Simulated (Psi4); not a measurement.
# MP2/jun-cc-pVDZ (density fitting, density fitting for correlation, sweep point 2) run of [SiF5]− (SMILES F[Si-](F)(F)(F)F)

Aim: the vertical ionisation energy of [SiF5]− at MP2/jun-cc-pVDZ (density fitting, density fitting for correlation, sweep point 2), from 2 runs. Input form: a Python script.

The results are computed with Psi4 1.11.

## (1) The system as given

[SiF5]− has 6 atoms, charge -1, and is taken as a singlet. As SMILES, `F[Si-](F)(F)(F)F`. The coordinates come from a PBE0-D4/def2-TZVPD relaxation.

Bond lengths: F1–Si2 1.669 Å, Si2–F3 1.628 Å, Si2–F4 1.628 Å, Si2–F5 1.669 Å, Si2–F6 1.627 Å. Angles: F1–Si2–F3 90.0°, F1–Si2–F4 90.0°, F1–Si2–F5 180.0°, F1–Si2–F6 90.0°, F3–Si2–F4 120.0°, F3–Si2–F5 90.0°, F3–Si2–F6 120.0°, F4–Si2–F5 90.0°, F4–Si2–F6 120.0°, F5–Si2–F6 90.0°.

## (2) The energy at MP2/jun-cc-pVDZ (density fitting, density fitting for correlation, sweep point 2)

f5si.py reads:

```python
import psi4

psi4.set_memory(1600000000)
psi4.set_num_threads(1)
psi4.core.set_output_file('psi4.out', False)

molecule = psi4.geometry("""
-1 1
F     -1.35474466    -2.09003709     1.93413469
Si     0.00000000     0.00000000     0.00000000
F     -2.77166131     1.10265519    -0.74908744
F      1.23115657    -2.30244231    -1.62554241
F      1.35398877     2.08965915    -1.93507955
F      1.54107165     1.20016506     2.37538574
units au
symmetry c1
""")

psi4.set_options({
    'puream': True,
    'scf_type': 'df',
    'num_frozen_docc': 10,
})

e_tot, wfn = psi4.energy('mp2/jun-cc-pVDZ', return_wfn=True)
print('E =', round(e_tot, 9))
```

Command:

```sh
python f5si.py
```

psi4.out:

```text
[...]
  Running in c1 symmetry.
[...]
  Nuclear repulsion =  371.609766916159685
[...]
  Multiplicity = 1
[...]
  Nalpha       = 30
  Nbeta        = 30
[...]
    Number of basis functions: 112
[...]
   @DF-RHF iter   1:  -786.35647269944786   -1.37755e+00   6.08160e-03 ADIIS/DIIS
[...]
   @DF-RHF iter   9:  -786.50980001989456   -5.12728e-11   9.15504e-09 DIIS
[...]
    Orbital Energies [Eh]
    ---------------------
    Doubly Occupied:
       1A    -68.765151     2A    -26.109615     3A    -26.109568
       4A    -26.109560     5A    -26.073418     6A    -26.073414
       7A     -6.087106     8A     -4.197613     9A     -4.197610
      10A     -4.195547    11A     -1.438399    12A     -1.402548
      13A     -1.402512    14A     -1.368563    15A     -1.350212
      16A     -0.634699    17A     -0.549830    18A     -0.549827
      19A     -0.547069    20A     -0.509241    21A     -0.509229
      22A     -0.478743    23A     -0.478704    24A     -0.449704
      25A     -0.439554    26A     -0.426283    27A     -0.418437
      28A     -0.418437    29A     -0.401190    30A     -0.401147
[...]
  @DF-RHF Final Energy:  -786.50980001989456
   => Energetics <=
    Nuclear Repulsion Energy =            371.6097669161596855
    One-Electron Energy =               -1852.0532789717797186
    Two-Electron Energy =                 693.9337120357254207
    Total Energy =                       -786.5098000198945556
[...]
 Multipole Moments:
 ------------------------------------------------------------------------------------
     Multipole            Electronic (a.u.)      Nuclear  (a.u.)        Total (a.u.)
 ------------------------------------------------------------------------------------
 L = 1.  Multiply by 2.5417464519 to convert [e a0] to [Debye]
 Dipole X            :          0.0001249            0.0000218            0.0001467
 Dipole Y            :          0.0000615            0.0000000            0.0000615
 Dipole Z            :          0.0001795            0.0000218            0.0002013
 Magnitude           :                                                    0.0002566
[...]
```

The script printed:

```text
E = -787.568228102
```

Wall time 3.3 s (1 thread of Intel Xeon at 2.60GHz (Ice Lake), shared host); peak memory 0.29 GiB.

## (3) Doublet neutral SiF5 at the same level

f5si.py reads:

```python
import psi4

psi4.set_memory(1600000000)
psi4.set_num_threads(1)
psi4.core.set_output_file('f5si.out', False)

m = psi4.geometry("""
0 2
F     -1.35474466    -2.09003709     1.93413469
Si     0.00000000     0.00000000     0.00000000
F     -2.77166131     1.10265519    -0.74908744
F      1.23115657    -2.30244231    -1.62554241
F      1.35398877     2.08965915    -1.93507955
F      1.54107165     1.20016506     2.37538574
units au
symmetry c1
""")

psi4.set_options(dict(basis='jun-cc-pVDZ', reference='uhf', puream=True, scf_type='df', num_frozen_docc=10, maxiter=100))

e_tot = psi4.energy("mp2")
print(f'mp2 energy: {e_tot:.10f} Eh')
```

Command:

```sh
python f5si.py
```

f5si.out:

```text
[...]
  Running in c1 symmetry.
[...]
  Nuclear repulsion =  371.609766916159685
[...]
  Multiplicity = 2
[...]
  Nalpha       = 30
  Nbeta        = 29
[...]
    Number of basis functions: 112
[...]
   @DF-UHF iter   1:  -786.05422599113786   -1.07531e+00   4.51483e-03 DIIS/ADIIS
[...]
   @DF-UHF iter  91:  -786.16423933217902   -6.02540e-12   9.96765e-09 DIIS
[...]
   @S^2 Observed:                7.850437568E-01
[...]
    Orbital Energies [Eh]
    ---------------------
    Alpha Occupied:
       1A    -69.034580     2A    -26.459274     3A    -26.459265
       4A    -26.373423     5A    -26.373354     6A    -26.335115
       7A     -6.357331     8A     -4.467764     9A     -4.466845
      10A     -4.466607    11A     -1.761337    12A     -1.746300
      13A     -1.661220    14A     -1.660279    15A     -1.626996
      16A     -0.921860    17A     -0.871822    18A     -0.865316
      19A     -0.864701    20A     -0.823267    21A     -0.815727
      22A     -0.759663    23A     -0.748825    24A     -0.733717
      25A     -0.718772    26A     -0.718118    27A     -0.717244
      28A     -0.713081    29A     -0.681398    30A     -0.674664
    Alpha Virtual:
[...]
  @DF-UHF Final Energy:  -786.16423933217902
   => Energetics <=
    Nuclear Repulsion Energy =            371.6097669161596855
    One-Electron Energy =               -1835.5300877667746136
    Two-Electron Energy =                 677.7560815184358489
    Total Energy =                       -786.1642393321790223
  UHF NO Occupations:
  HONO-2 :   28  A 1.9981196
  HONO-1 :   29  A 1.9861712
  HONO-0 :   30  A 1.0000000
  LUNO+0 :   31  A 0.0138288
  LUNO+1 :   32  A 0.0018804
[...]
 Multipole Moments:
 ------------------------------------------------------------------------------------
     Multipole            Electronic (a.u.)      Nuclear  (a.u.)        Total (a.u.)
 ------------------------------------------------------------------------------------
 L = 1.  Multiply by 2.5417464519 to convert [e a0] to [Debye]
 Dipole X            :         -0.0779707            0.0000218           -0.0779489
 Dipole Y            :         -0.0609962            0.0000000           -0.0609962
 Dipole Z            :         -0.1204114            0.0000218           -0.1203896
 Magnitude           :                                                    0.1558532
[...]
```

Standard output:

```text
mp2 energy: -787.2489497310 Eh
```

Wall time 9 s (1 thread of Intel Xeon at 2.60GHz (Ice Lake), shared host); peak memory 0.29 GiB.

## (4) Summary of results

At MP2/jun-cc-pVDZ (density fitting, density fitting for correlation, sweep point 2), 10 core orbitals frozen:

| quantity | value |
| --- | --- |
| singlet [SiF5]−: total energy | -787.56823 Eh |
| singlet [SiF5]−: HOMO energy (Hartree–Fock orbitals) | -10.92 eV |
| singlet [SiF5]−: LUMO energy (Hartree–Fock orbitals) | 5.03 eV |
| singlet [SiF5]−: HOMO–LUMO gap (to an unbound level, set by the basis) | 15.95 eV |
| singlet [SiF5]−: correlation energy (10 core orbitals frozen) | -1058.4 mEh |
| doublet neutral SiF5: total energy | -787.24895 Eh |
| doublet neutral SiF5: HOMO energy (Hartree–Fock orbitals) (highest over α and β) | -12.78 eV |
| doublet neutral SiF5: LUMO energy (Hartree–Fock orbitals) (lowest over α and β) | -7.86 eV |
| doublet neutral SiF5: correlation energy (10 core orbitals frozen) | -1084.7 mEh |
| doublet neutral SiF5: ⟨S²⟩ of the reference determinant | 0.785 |
| vertical detachment energy (to the doublet neutral) | 8.688 eV |

Removing an electron at fixed nuclei costs 8.69 eV (200 kcal/mol).
